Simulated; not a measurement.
# AgP: from a guess to a relaxed structure, part 2 of 3

The task: take a trial cell of AgP to zero force and stress.

DFT PBE, scalar-relativistic, plane waves, PAW.

## 3. Coarse relaxation

Input file input.yaml:

```yaml
crystal:
  lattice:
    - [4.339946, 0.0, 0.0]
    - [0.0, 4.339946, 0.0]
    - [0.0, 0.0, 14.0]
  atoms:
    - { symbol: Ag, position: [0.0, 0.0, 0.5] }
    - { symbol: P, position: [0.5, 0.5, 0.5] }
  periodic: [true, true, false]
basis:
  ecutwfc: 420
kpoints:
  mp_grid: { grid: [4, 4, 1] }
hamiltonian:
  xc: pbe
scf:
  occupations: { method: gaussian, width: 0.1 }
  lower_state_search: "off"
output:
  forces: true
  stress: true
  eigenvalues: true
relax:
  adjacent_minimum: "off"
  f_tol: 0.04
  max_steps: 70
  cell: { stress_2d_tol: 0.16 }
```

Launch:

```bash
$ dft run input.yaml --threads 1 --pin off --max-ram 2048MiB --backend cpu --events-out ev --progress --plain --runs-dir out
```

The log of the run:

```text
Warning: crystal.periodic: the lattice vector that does not repeat stood 0.000° off the slab's normal, 14.000 Å along it as the deck builds it. The run solves the slab on a vector along the normal, 23.800 Å long, with every atom where it was (on the deck's vector they left 14.00 Å outside them, and the widest stretch free of ions among them is 0.00 Å). A fractional position that the run reports is one of the run's cell, which starts as this one, and not of the deck's: it goes into a deck with that cell's vectors. The slab on that cell runs as it stands in a deck that lists each atom with its symbol and moment, types crystal.periodic and leaves out crystal.checkpoint, crystal.saddle_side, crystal.structure_sha256, crystal.space_group, crystal.setting, crystal.reduce_to_primitive, crystal.supercell, crystal.defects and each atom's wyckoff. Where those keys changed the vectors of the plane, lay the indices of each lattice_plane and lattice_line anew on these rows. Along the normal they count this vector already. An outside_sphere can name other atoms there (type this run's as sites). In the order of the run's atom list the slab is: crystal.lattice: [[4.339946, 0.0, 0.0], [0.0, 4.339946, 0.0], [0.0, 0.0, 23.8]]; position: [0.0, 0.0, 0.29411764705882354]; position: [0.5, 0.5, 0.29411764705882354];
Warning: RAYON_NUM_THREADS=1 ignored (pool sized by the plan → 1); use --threads N
crystal.periodic: the lattice vector that does not repeat stood 0.000° off the slab's normal, 14.000 Å along it as the deck builds it. The run solves the slab on a vector along the normal, 23.800 Å long, with every atom where it was (on the deck's vector they left 14.00 Å outside them, and the widest stretch free of ions among them is 0.00 Å). A fractional position that the run reports is one of the run's cell, which starts as this one, and not of the deck's: it goes into a deck with that cell's vectors. The slab on that cell runs as it stands in a deck that lists each atom with its symbol and moment, types crystal.periodic and leaves out crystal.checkpoint, crystal.saddle_side, crystal.structure_sha256, crystal.space_group, crystal.setting, crystal.reduce_to_primitive, crystal.supercell, crystal.defects and each atom's wyckoff. Where those keys changed the vectors of the plane, lay the indices of each lattice_plane and lattice_line anew on these rows. Along the normal they count this vector already. An outside_sphere can name other atoms there (type this run's as sites). In the order of the run's atom list the slab is: crystal.lattice: [[4.339946, 0.0, 0.0], [0.0, 4.339946, 0.0], [0.0, 0.0, 23.8]]; position: [0.0, 0.0, 0.29411764705882354]; position: [0.5, 0.5, 0.29411764705882354];
Engine: dft, x86_64-unknown-linux-gnu
Pseudopotentials: kind: paw
Pseudopotential: Ag, paw, valence charge 19, recommended cutoff 420 eV (normal), Ag.paw
Pseudopotential: P, paw, valence charge 5, recommended cutoff 420 eV (normal), P.paw
Functional definition: PBE
  parameter kappa = 0.804
  parameter beta = 0.06672455060314922
  exchange = pbe_x(kappa = kappa, mu = beta*pi^2/3)
  correlation = pbe_c(beta = beta)
Crystal: 2 atoms, lattice volume = 448.276 Å³
Basis set: ecut = 420 eV, 8751 PW (Γ), exchange–correlation on 60×60×320 points (8 copies of the dense FFT grid, shifted against one another)
Bands: 16, of which v1, the nominal top of the filled ones, is band 12 counted from 1 (11 counted from 0)
Symmetry: 16 space group operations
Space group: P4/mmm (ITA 123), of the structure as read, at distance tolerance 7.7e-5 Å
k-points: 6 of 16
Non-local potential: Ag, projectors of the file, l = 0: 3, l = 1: 2, l = 2: 2, l = 3: 1
Non-local potential: P, projectors of the file, l = 0: 2, l = 1: 2, l = 2: 2
PAW form: soft (Blöchl's): semilocal exchange-correlation on the pseudo side does not see the compensation charge
PAW one-centre angular grid: Ag, 590 points (default); XC on 64 Gauss nodes
PAW one-centre angular grid: P, 110 points (default); XC on 64 Gauss nodes
Initial density: superposition of atomic densities (neutral atoms: chi_scale 0, normalization atom), corrected by the library's trained network
Initial wavefunctions: pseudopotential atomic-orbital guess
Functional: x = pbe(κ = 0.804, μ = 0.2195149727645171), c = pbe(β = 0.06672455060314922)
SCF iter   1: F=—  HF=-8342.805526 eV  |F-HF|=—  |Δ(HF+E_count)|=         —  Δρ=3.54e-3  dr2=7.79e-2  ethr=1.77e-3  ⟨swp⟩=9.3  Hψ=664  notcnv=0
preconditioner: auto → LDOS  [metal: Δε(μ)=0.003 eV  Ē_g=6.704 eV  σ=0.100 eV  W_gap=0.02  n_scr=40 (ndim 8)  ℏωp=7.0 eV  f_vac=0.802  D(μ)=4.65/eV (n_scr^D=10)  β→1.0]
SCF iter   2: F=—  HF=-8342.795636 eV  |F-HF|=—  |Δ(HF+E_count)|=   9.89e-3  Δρ=2.84e-3  dr2=3.27e-2  ethr=3.24e-4  ⟨swp⟩=2.0  Hψ=216  notcnv=0
SCF iter   3: F=—  HF=-8342.792207 eV  |F-HF|=—  |Δ(HF+E_count)|=   3.43e-3  Δρ=8.28e-4  dr2=5.68e-3  ethr=1.36e-4  ⟨swp⟩=2.0  Hψ=168  notcnv=0
SCF iter   4: F=—  HF=-8342.791760 eV  |F-HF|=—  |Δ(HF+E_count)|=   4.47e-4  Δρ=5.46e-4  dr2=1.14e-3  ethr=2.37e-5  ⟨swp⟩=3.8  Hψ=191  notcnv=0
SCF iter   5: F=—  HF=-8342.791515 eV  |F-HF|=—  |Δ(HF+E_count)|=   2.45e-4  Δρ=1.49e-4  dr2=1.29e-4  ethr=4.76e-6  ⟨swp⟩=2.0  Hψ=142  notcnv=0
SCF iter   6: F=—  HF=-8342.791562 eV  |F-HF|=—  |Δ(HF+E_count)|=   4.68e-5  Δρ=8.86e-5  dr2=3.96e-5  ethr=5.38e-7  ⟨swp⟩=2.5  Hψ=191  notcnv=0
SCF iter   7: F=—  HF=-8342.791515 eV  |F-HF|=—  |Δ(HF+E_count)|=   4.71e-5  Δρ=2.44e-5  dr2=3.33e-6  ethr=1.65e-7  ⟨swp⟩=2.2  Hψ=143  notcnv=0
iter 8 did not close the SCF: its close was put off until two iterations running show no level that it waits for move by more than its bar (scf_convergence_deferred on its scf_iter line)
SCF iter   8: F=-8342.791516 eV  HF=-8342.791516 eV  |F-HF|=9.36e-8  |Δ(HF+E_count)|=   7.78e-7  Δρ=2.15e-6  dr2=1.93e-8  ethr=4.17e-10  ⟨swp⟩=8.7  Hψ=635  notcnv=0
SCF iter   9: F=-8342.791516 eV  HF=-8342.791516 eV  |F-HF|=3.29e-9  |Δ(HF+E_count)|=   9.74e-8  Δρ=5.05e-7  dr2=9.27e-10  ethr=8.06e-11  ⟨swp⟩=2.7  Hψ=356  notcnv=0
SCF 1 converged in 9 iterations: F = -8342.791516 eV  dr2 = 9.27e-10
relax step   1: F+E_penalty+E_count = -8342.79151586 eV  Δ(F+E_penalty+E_count) = +0.000e0 eV  max|allowed force component| = 1.252e-29 eV/Å  Δτ_max = 0.0000 Å  P = -5.049 N/m  Ω = 448.276 Å³  fix = [c, alpha, beta]  reactions: c +0.000 N/m  (9 SCF iters, dr2 threshold 1.00e-7 eV, accepted)
Crystal: 2 atoms, lattice volume = 405.829 Å³
Basis set: ecut = 420 eV, 7879 PW (Γ), exchange–correlation on 60×60×320 points (8 copies of the dense FFT grid, shifted against one another)
Initial density: handed on by an earlier stage of this run
Initial wavefunctions: those handed on with the density
iter 1 solved again at ethr=2.81e-4 eV; its pass at ethr=3.10e-3 eV (dr2=6.74e-2 eV) is discarded
SCF iter   1: F=—  HF=-8343.388544 eV  |F-HF|=—  |Δ(HF+E_count)|=         —  Δρ=3.47e-3  dr2=6.88e-2  ethr=2.81e-4  ⟨swp⟩=2.0  Hψ=718  notcnv=0
preconditioner: auto → LDOS  [metal: Δε(μ)=0.027 eV  Ē_g=6.942 eV  σ=0.100 eV  W_gap=0.15  n_scr=32 (ndim 8)  ℏωp=7.4 eV  f_vac=0.803  D(μ)=5.71/eV (n_scr^D=24)  β→1.0]
SCF iter   2: F=—  HF=-8343.375268 eV  |F-HF|=—  |Δ(HF+E_count)|=   1.33e-2  Δρ=1.49e-3  dr2=1.16e-2  ethr=2.81e-4  ⟨swp⟩=2.2  Hψ=158  notcnv=0
SCF iter   3: F=—  HF=-8343.376899 eV  |F-HF|=—  |Δ(HF+E_count)|=   1.63e-3  Δρ=1.31e-3  dr2=9.01e-3  ethr=4.83e-5  ⟨swp⟩=2.3  Hψ=179  notcnv=0
SCF iter   4: F=—  HF=-8343.375556 eV  |F-HF|=—  |Δ(HF+E_count)|=   1.34e-3  Δρ=2.65e-4  dr2=4.98e-4  ethr=3.75e-5  ⟨swp⟩=2.8  Hψ=149  notcnv=0
SCF iter   5: F=—  HF=-8343.375639 eV  |F-HF|=—  |Δ(HF+E_count)|=   8.21e-5  Δρ=1.18e-4  dr2=6.71e-5  ethr=2.08e-6  ⟨swp⟩=2.3  Hψ=195  notcnv=0
SCF iter   6: F=—  HF=-8343.375608 eV  |F-HF|=—  |Δ(HF+E_count)|=   3.04e-5  Δρ=3.36e-5  dr2=5.71e-6  ethr=2.80e-7  ⟨swp⟩=2.0  Hψ=143  notcnv=0
SCF iter   7: F=—  HF=-8343.375616 eV  |F-HF|=—  |Δ(HF+E_count)|=   7.59e-6  Δρ=6.44e-6  dr2=3.09e-7  ethr=2.38e-8  ⟨swp⟩=2.2  Hψ=147  notcnv=0
SCF iter   8: F=-8343.375616 eV  HF=-8343.375616 eV  |F-HF|=1.22e-8  |Δ(HF+E_count)|=   5.26e-7  Δρ=1.25e-6  dr2=6.90e-9  ethr=8.33e-10  ⟨swp⟩=9.2  Hψ=516  notcnv=0
SCF 2 converged in 8 iterations: F = -8343.375616 eV  dr2 = 6.90e-9
relax step   2: F+E_penalty+E_count = -8343.37561628 eV  Δ(F+E_penalty+E_count) = -5.841e-1 eV  max|allowed force component| = 1.183e-29 eV/Å  Δτ_max = 0.0000 Å  P = -5.377 N/m  Ω = 405.829 Å³  energy of the carried Pulay correction = +1.071e-3 eV  fix = [c, alpha, beta]  reactions: c +0.000 N/m  (8 SCF iters, dr2 threshold 2.00e-7 eV, accepted)
Crystal: 2 atoms, lattice volume = 365.308 Å³
Basis set: ecut = 420 eV, 7199 PW (Γ), exchange–correlation on 60×60×320 points (8 copies of the dense FFT grid, shifted against one another)
iter 1 solved again at ethr=6.93e-4 eV; its pass at ethr=3.10e-3 eV (dr2=1.66e-1 eV) is discarded
SCF iter   1: F=—  HF=-8343.978238 eV  |F-HF|=—  |Δ(HF+E_count)|=         —  Δρ=5.75e-3  dr2=1.68e-1  ethr=6.93e-4  ⟨swp⟩=1.7  Hψ=704  notcnv=0
preconditioner: auto → LDOS  [insulator: Δε(μ)=0.130 eV  Ē_g=7.356 eV  σ=0.100 eV  W_gap=0.62  n_scr=32 (ndim 8)  ℏωp=7.8 eV  f_vac=0.802  D(μ)=3.81/eV (n_scr^D=10)  ε∞_Penn≈2.1  β→1.0]
SCF iter   2: F=—  HF=-8343.946207 eV  |F-HF|=—  |Δ(HF+E_count)|=   3.20e-2  Δρ=2.55e-3  dr2=2.69e-2  ethr=6.93e-4  ⟨swp⟩=3.3  Hψ=182  notcnv=0
SCF iter   3: F=—  HF=-8343.950681 eV  |F-HF|=—  |Δ(HF+E_count)|=   4.47e-3  Δρ=2.55e-3  dr2=2.69e-2  ethr=1.12e-4  ⟨swp⟩=3.3  Hψ=259  notcnv=0
SCF iter   4: F=—  HF=-8343.946681 eV  |F-HF|=—  |Δ(HF+E_count)|=   4.00e-3  Δρ=3.78e-4  dr2=7.85e-4  ethr=1.12e-4  ⟨swp⟩=2.5  Hψ=152  notcnv=0
SCF iter   5: F=—  HF=-8343.947158 eV  |F-HF|=—  |Δ(HF+E_count)|=   4.77e-4  Δρ=6.98e-5  dr2=1.30e-5  ethr=3.27e-6  ⟨swp⟩=2.8  Hψ=192  notcnv=0
SCF iter   6: F=—  HF=-8343.947116 eV  |F-HF|=—  |Δ(HF+E_count)|=   4.17e-5  Δρ=1.71e-5  dr2=1.21e-6  ethr=5.43e-8  ⟨swp⟩=3.0  Hψ=177  notcnv=0
SCF iter   7: F=-8343.947120 eV  HF=-8343.947120 eV  |F-HF|=1.27e-7  |Δ(HF+E_count)|=   3.88e-6  Δρ=4.35e-6  dr2=6.22e-8  ethr=8.33e-10  ⟨swp⟩=12.0  Hψ=590  notcnv=0
SCF 3 converged in 7 iterations: F = -8343.947120 eV  dr2 = 6.22e-8
relax step   3: F+E_penalty+E_count = -8343.94712029 eV  Δ(F+E_penalty+E_count) = -5.715e-1 eV  max|allowed force component| = 8.086e-30 eV/Å  Δτ_max = 0.0000 Å  P = -5.243 N/m  Ω = 365.308 Å³  energy of the carried Pulay correction = +2.199e-3 eV  fix = [c, alpha, beta]  reactions: c +0.000 N/m  (7 SCF iters, dr2 threshold 2.00e-7 eV, accepted)
Crystal: 2 atoms, lattice volume = 326.918 Å³
Basis set: ecut = 420 eV, 6399 PW (Γ), exchange–correlation on 60×60×320 points (8 copies of the dense FFT grid, shifted against one another)
iter 1 solved again at ethr=1.05e-3 eV; its pass at ethr=3.10e-3 eV (dr2=2.53e-1 eV) is discarded
SCF iter   1: F=—  HF=-8344.475085 eV  |F-HF|=—  |Δ(HF+E_count)|=         —  Δρ=7.43e-3  dr2=2.54e-1  ethr=1.05e-3  ⟨swp⟩=1.8  Hψ=740  notcnv=0
preconditioner: auto → LDOS  [insulator: Δε(μ)=0.127 eV  Ē_g=8.014 eV  σ=0.100 eV  W_gap=0.57  n_scr=24 (ndim 8)  ℏωp=8.2 eV  f_vac=0.803  D(μ)=1.96/eV (n_scr^D=6)  ε∞_Penn≈2.1  β→1.0]
SCF iter   2: F=—  HF=-8344.429618 eV  |F-HF|=—  |Δ(HF+E_count)|=   4.55e-2  Δρ=3.79e-3  dr2=3.26e-2  ethr=1.05e-3  ⟨swp⟩=2.8  Hψ=187  notcnv=0
SCF iter   3: F=—  HF=-8344.425421 eV  |F-HF|=—  |Δ(HF+E_count)|=   4.20e-3  Δρ=1.43e-3  dr2=6.56e-3  ethr=1.36e-4  ⟨swp⟩=3.0  Hψ=279  notcnv=0
SCF iter   4: F=—  HF=-8344.424405 eV  |F-HF|=—  |Δ(HF+E_count)|=   1.02e-3  Δρ=3.28e-4  dr2=3.62e-4  ethr=2.73e-5  ⟨swp⟩=2.2  Hψ=139  notcnv=0
SCF iter   5: F=—  HF=-8344.424397 eV  |F-HF|=—  |Δ(HF+E_count)|=   7.82e-6  Δρ=5.67e-5  dr2=1.36e-5  ethr=1.51e-6  ⟨swp⟩=2.5  Hψ=174  notcnv=0
SCF iter   6: F=—  HF=-8344.424368 eV  |F-HF|=—  |Δ(HF+E_count)|=   2.90e-5  Δρ=8.26e-6  dr2=2.24e-7  ethr=5.66e-8  ⟨swp⟩=2.8  Hψ=184  notcnv=0
SCF iter   7: F=-8344.424369 eV  HF=-8344.424369 eV  |F-HF|=1.97e-9  |Δ(HF+E_count)|=   3.56e-7  Δρ=2.40e-6  dr2=2.28e-8  ethr=8.33e-10  ⟨swp⟩=12.3  Hψ=608  notcnv=0
SCF 4 converged in 7 iterations: F = -8344.424369 eV  dr2 = 2.28e-8
relax step   4: F+E_penalty+E_count = -8344.42436878 eV  Δ(F+E_penalty+E_count) = -4.772e-1 eV  max|allowed force component| = 4.733e-30 eV/Å  Δτ_max = 0.0000 Å  P = -3.916 N/m  Ω = 326.918 Å³  energy of the carried Pulay correction = +3.377e-3 eV  fix = [c, alpha, beta]  reactions: c +0.000 N/m  (7 SCF iters, dr2 threshold 2.00e-7 eV, accepted)
Crystal: 2 atoms, lattice volume = 290.659 Å³
Basis set: ecut = 420 eV, 5659 PW (Γ), exchange–correlation on 60×60×320 points (8 copies of the dense FFT grid, shifted against one another)
iter 1 solved again at ethr=9.39e-4 eV; its pass at ethr=3.10e-3 eV (dr2=2.25e-1 eV) is discarded
SCF iter   1: F=—  HF=-8344.698221 eV  |F-HF|=—  |Δ(HF+E_count)|=         —  Δρ=7.46e-3  dr2=2.29e-1  ethr=9.39e-4  ⟨swp⟩=1.5  Hψ=757  notcnv=0
preconditioner: auto → LDOS  [insulator: Δε(μ)=0.227 eV  Ē_g=8.773 eV  σ=0.100 eV  W_gap=0.87  n_scr=16 (ndim 8)  ℏωp=8.7 eV  f_vac=0.803  D(μ)=0.75/eV (n_scr^D=4)  ε∞_Penn≈2.0  β→1.0]
SCF iter   2: F=—  HF=-8344.662106 eV  |F-HF|=—  |Δ(HF+E_count)|=   3.61e-2  Δρ=5.83e-3  dr2=7.93e-2  ethr=9.39e-4  ⟨swp⟩=3.7  Hψ=214  notcnv=0
SCF iter   3: F=—  HF=-8344.643251 eV  |F-HF|=—  |Δ(HF+E_count)|=   1.89e-2  Δρ=1.25e-3  dr2=4.93e-3  ethr=3.30e-4  ⟨swp⟩=3.2  Hψ=260  notcnv=0
SCF iter   4: F=—  HF=-8344.642297 eV  |F-HF|=—  |Δ(HF+E_count)|=   9.55e-4  Δρ=1.96e-4  dr2=1.78e-4  ethr=2.06e-5  ⟨swp⟩=2.8  Hψ=161  notcnv=0
SCF iter   5: F=—  HF=-8344.642290 eV  |F-HF|=—  |Δ(HF+E_count)|=   6.28e-6  Δρ=5.62e-5  dr2=9.25e-6  ethr=7.43e-7  ⟨swp⟩=3.2  Hψ=205  notcnv=0
iter 6 did not close the SCF: its close was put off until two iterations running show no level that it waits for move by more than its bar (scf_convergence_deferred on its scf_iter line)
SCF iter   6: F=-8344.642299 eV  HF=-8344.642299 eV  |F-HF|=3.67e-7  |Δ(HF+E_count)|=   8.38e-6  Δρ=6.71e-6  dr2=1.76e-7  ethr=8.33e-10  ⟨swp⟩=11.3  Hψ=772  notcnv=0
iter 7 did not close the SCF: its close was put off until two iterations running show no level that it waits for move by more than its bar (scf_convergence_deferred on its scf_iter line)
SCF iter   7: F=-8344.642299 eV  HF=-8344.642299 eV  |F-HF|=2.83e-8  |Δ(HF+E_count)|=   3.78e-7  Δρ=1.97e-6  dr2=1.09e-8  ethr=7.33e-10  ⟨swp⟩=5.3  Hψ=469  notcnv=0
SCF iter   8: F=-8344.642299 eV  HF=-8344.642299 eV  |F-HF|=3.55e-9  |Δ(HF+E_count)|=   3.11e-8  Δρ=2.73e-7  dr2=2.09e-10  ethr=4.52e-11  ⟨swp⟩=4.3  Hψ=447  notcnv=0
SCF 5 converged in 8 iterations: F = -8344.642299 eV  dr2 = 2.09e-10
relax step   5: F+E_penalty+E_count = -8344.64229914 eV  Δ(F+E_penalty+E_count) = -2.179e-1 eV  max|allowed force component| = 1.430e-25 eV/Å  Δτ_max = 0.0000 Å  P = +0.119 N/m  Ω = 290.659 Å³  energy of the carried Pulay correction = +4.601e-3 eV  fix = [c, alpha, beta]  reactions: c +0.000 N/m  (8 SCF iters, dr2 threshold 2.00e-7 eV, accepted)
Basis set: ecut = 420 eV, 5659 PW (Γ), exchange–correlation on 48×48×320 points (8 copies of the dense FFT grid, shifted against one another)
Initial wavefunctions: pseudopotential atomic-orbital guess (no wavefunctions were taken with the density)
iter 1 solved again at ethr=3.22e-7 eV; its pass at ethr=3.10e-3 eV (dr2=7.72e-5 eV) is discarded
SCF iter   1: F=—  HF=-8344.639932 eV  |F-HF|=—  |Δ(HF+E_count)|=         —  Δρ=1.84e-4  dr2=1.39e-5  ethr=3.22e-7  ⟨swp⟩=5.0  Hψ=1168  notcnv=0
preconditioner: auto → LDOS  [insulator: Δε(μ)=0.160 eV  Ē_g=8.975 eV  σ=0.100 eV  W_gap=0.70  n_scr=16 (ndim 8)  ℏωp=8.7 eV  f_vac=0.804  D(μ)=1.41/eV (n_scr^D=6)  ε∞_Penn≈1.9  β→1.0]
SCF iter   2: F=—  HF=-8344.639936 eV  |F-HF|=—  |Δ(HF+E_count)|=   4.28e-6  Δρ=7.75e-5  dr2=1.22e-5  ethr=5.77e-8  ⟨swp⟩=2.7  Hψ=189  notcnv=0
SCF iter   3: F=—  HF=-8344.639938 eV  |F-HF|=—  |Δ(HF+E_count)|=   1.92e-6  Δρ=1.96e-5  dr2=6.75e-7  ethr=5.08e-8  ⟨swp⟩=2.7  Hψ=195  notcnv=0
SCF iter   4: F=—  HF=-8344.639944 eV  |F-HF|=—  |Δ(HF+E_count)|=   5.56e-6  Δρ=2.32e-6  dr2=1.05e-8  ethr=2.81e-9  ⟨swp⟩=4.2  Hψ=260  notcnv=0
SCF iter   5: F=—  HF=-8344.639944 eV  |F-HF|=—  |Δ(HF+E_count)|=   9.56e-8  Δρ=4.94e-7  dr2=5.94e-10  ethr=4.36e-11  ⟨swp⟩=2.8  Hψ=174  notcnv=0
SCF iter   6: F=-8344.639944 eV  HF=-8344.639944 eV  |F-HF|=6.17e-10  |Δ(HF+E_count)|=   1.18e-8  Δρ=9.36e-8  dr2=3.67e-11  ethr=1.00e-12  ⟨swp⟩=11.8  Hψ=626  notcnv=0
SCF 6 converged in 6 iterations: F = -8344.639944 eV  dr2 = 3.67e-11
relax step   6: F+E_penalty+E_count = -8344.63994370 eV  Δ(F+E_penalty+E_count) = +2.355e-3 eV  max|allowed force component| = 1.424e-25 eV/Å  Δτ_max = 0.0000 Å  P = +0.109 N/m  Ω = 290.659 Å³  fix = [c, alpha, beta]  reactions: c +0.000 N/m  stress off target by 1.09e-1 N/m on what of the cell is left free  SCF on the basis re-selected at this cell (its energy is not comparable with the rows above)  (6 SCF iters)
basis re-selected at this cell: Δ(F+E_penalty+E_count) = +2.355e-3 eV, ΔP = -0.010 N/m vs the last step (what re-selecting the basis moved, of the pressure what is left beyond the Pulay correction that the steps carried, after the strain that the cell walked since its last selection, with what the two solves' SCF thresholds leave and, on support functions, any second-order correction that the steps lacked; it is no measure of the basis error at this ecutwfc). The dense FFT grid was sized anew with the basis: this SCF ran on 24×24×160 points, the steps before it on 30×30×160, so part of this shift can come from that change (see relax.cell in the input reference). This SCF's stress stands 1.09e-1 N/m from its target on what of the cell is left free (relax.cell.stress_2d_tol is 1.60e-1 N/m) and its largest allowed force component is 1.42e-25 eV/Å (relax.f_tol is 4.00e-2 eV/Å): within both
SCF converged after 6 iterations
Free energy (F): -8344.639944 eV
Harris-Foulkes:  -8344.639944 eV  (|F-HF|=6.17e-10)
Internal energy: -8344.632899 eV  (E = F + TS)
E sigma→0 (E₀):  -8344.636422 eV
Entropy (-TS):   -0.007044 eV (-3.522 meV/atom)
Fermi energy:    -5.079509 eV
--- Per-component energies (eV) ---
  E_band       = -718.658624
  E_kinetic    = 594.107399
  E_local      = -25880.377397  (includes V_loc(G=0)·N_el)
  E_nonlocal   = 112.681504
  E_hartree    = 12582.514204
  E_xc         = -244.532066
  E_vxc        = -293.168888  (∫ρ·V_xc dr)
  E_paw        = -4469.986922  (= ΣΔE_a)
  E_vpaw       = -416.930142  (= ΣTr[D̂ρ^β])
  E_aug_tail   = 0.000320  (compensation charges beyond the density's cutoff)
  E_ewald      = 8960.960058
  E_smearing   = -0.007044  (= −TS)
  E_closure    = -0.000000  (closes the sum)
  Σ components = -8344.639944   (vs F -8344.639944, Δ=0.00e0)
--- Forces (eV/Å), atoms counted from 1 ---
  atom   1  Ag    -0.00000000     0.00000000     0.00000000
  atom   2  P      0.00000000    -0.00000000     0.00000000
  max |Σ_I F_I| component: 1.67e-26 eV/Å
--- 2D stress c σ (N/m, compression-positive) ---
        0.109305       0.000000       0.000000
        0.000000       0.109305       0.000000
        0.000000       0.000000       0.000000
  P = ½ c Tr σ = 0.1093 N/m
--- Band table (eV; the first three rows and the last of 6) ---
  k-point 0: bands = ["-97.4977", "-61.0481", "-61.0481", "-60.7737", "-16.4263", "-10.6368", "-10.1977", "-9.4734", "-9.4734", "-9.2558", "-7.2521", "-5.3021", "-5.3021", "-1.5638 (-1.5638°)", "-0.3875", "-0.2386"]
  k-point 1: bands = ["-97.4975", "-61.0524", "-61.0479", "-60.7734", "-15.8026", "-10.7731", "-10.7529", "-9.8971", "-9.4414", "-9.4163", "-7.2223", "-6.2229", "-3.7583", "-0.3361 (-0.3364°)", "-0.1424", "1.0137"]
  k-point 2: bands = ["-97.4974", "-61.0567", "-61.0476", "-60.7732", "-14.8275", "-11.7277", "-11.2041", "-10.1900", "-9.4345", "-9.4090", "-7.9225", "-4.8392", "-1.7446", "-1.6712", "1.0107", "1.7189"]
  k-point 5: bands = ["-97.4972", "-61.0558", "-61.0558", "-60.7726", "-15.2343", "-9.8073", "-9.8073", "-9.4428", "-9.3013", "-8.4678", "-8.4678", "-7.6685", "-5.1295", "-3.9182", "1.7139", "2.4897"]
  ° read free of the cell's end (the report's vacuum.weakly_bound_levels)
--- Relaxed structure (5 steps of the walk, 5 accepted, 1 SCFs on fresh bases) ---
  F+E_penalty+E_count = -8344.63994370 eV   max|allowed force component| = 1.424e-25 eV/Å   (the final SCF, on the basis selected at the relaxed cell)
  cell:  # Å, volume = 290.6587 Å³
    - [3.49464593702575, 3.494831596983583e-33, 0.0]
    - [3.494831596983583e-33, 3.49464593702575, 0.0]
    - [0.0, 0.0, 23.8]
  atoms:
    - { symbol: Ag, position: [5.547102269414908e-36, -5.547102269192925e-36, 0.2941176470588235] }
    - { symbol: P, position: [0.49999999999999994, 0.49999999999999994, 0.2941176470588235] }
```

Run time: 13 s. Hardware: 1 thread of Intel Xeon 6975P-C (Granite Rapids), shared host; peak memory 0.56 GiB.

Relaxation path:

```tsv
step	energy from step 1 (eV/cell)	largest force component (eV/Å)	area (Å²)
1	0.0000	0.0000	18.835
2	-0.5841	0.0000	17.052
3	-1.1556	0.0000	15.349
4	-1.6329	0.0000	13.736
5	-1.8508	0.0000	12.213
6	-1.8484	0.0000	12.213
```

Step 1 is the start. The plane-wave basis is chosen anew at step 6, where the geometry repeats and the energy can jump. The program itself set the box along c to 23.8 Å, to cut off the images.

```tsv
	before	after
a (Å)	4.340	3.495
b (Å)	4.340	3.495
γ (°)	90.0	90.0
area (Å²/atom)	9.42	6.11
thickness between outermost nuclei (Å)	0.00	0.00
shortest distance (Å)	3.069	2.471
layer group	p4/mmm (No. 61)	p4/mmm (No. 61)
```

[end of part 2 of 3]
